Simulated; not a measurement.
## CH8SSi2, SMILES C[SiH2]S[SiH3]: energies of removing a hydrogen, step by step

Computed with an electronic-structure code, Python API.

At the Python prompt:
```pycon
>>> import dft as az
>>> def energy(molecule, charge=0, unpaired=0):
...     calc = (
...         molecule.calculation()
...         .basis(gaussian='pcseg-2')
...         .functional('PBE0', dispersion='d3bj')
...     )
...     if charge:
...         calc = calc.charge(charge)
...     if unpaired:
...         calc = calc.spin('collinear', total=unpaired)
...     return calc.run().report['free_energy_ev']
...
>>> GEOMETRY = '''
... C    -0.30870    2.24070    0.52850
... Si   -0.46850    0.53130   -0.05100
... S     1.31280   -0.47560    0.45460
... Si    0.82910   -2.34630   -0.35800
... H     0.48340    2.80060    0.02770
... H    -0.22140    2.36340    1.59960
... H    -1.24320    2.83760    0.27090
... H    -0.60530    0.49740   -1.52820
... H    -1.60140   -0.13250    0.64930
... H     0.50410   -2.20650   -1.78510
... H     1.84310   -3.33150   -0.12570
... H    -0.44690   -2.83380    0.35140
... '''
>>> def without(molecule, index):
...     rest = az.Crystal.molecule()
...     for i, site in enumerate(molecule.cartesian_sites):
...         if i != index:
...             rest = rest.atom(site.symbol, site.position_ang)
...     return rest
...
>>> molecule = az.Crystal.molecule()
>>> for line in GEOMETRY.strip().splitlines():
...     symbol, *xyz = line.split()
...     molecule = molecule.atom(symbol, [float(v) for v in xyz])
...
>>> whole = energy(molecule, 0)
>>> hydrogen = energy(az.Crystal.molecule().atom('H', (0, 0, 0)), 0, 1)
>>> print(f'E(molecule) = {whole:.5f} eV, E(H) = {hydrogen:.5f} eV')
E(molecule) = -27749.57859 eV, E(H) = -13.63914 eV
>>> for index in [6, 8, 11]:
...     radical = energy(without(molecule, index), 0, 1)
...     print(f'H{index}: homolysis {23.060548 * (radical + hydrogen - whole):.1f} kcal/mol')
...     anion = energy(without(molecule, index), -1)
...     print(f'H{index}: loss of a proton {23.060548 * (anion - whole):.1f} kcal/mol')
...
H6: homolysis 109.0 kcal/mol
H6: loss of a proton 392.5 kcal/mol
H8: homolysis 90.9 kcal/mol
H8: loss of a proton 387.8 kcal/mol
H11: homolysis 89.1 kcal/mol
H11: loss of a proton 387.1 kcal/mol
```

Caveats:
- Total energies depend on the basis set; only differences at equal settings carry meaning.
- The geometry is a force-field or estimated start, not a minimum of this method, and the basis set is short of its limit. All parts are taken at fixed geometry, without zero-point energy.
- Anions want diffuse functions, which this basis lacks.
- Hardware and time: 2.1 min on 1 thread of Arm Neoverse V1 (shared host), peak memory 0.75 GiB.
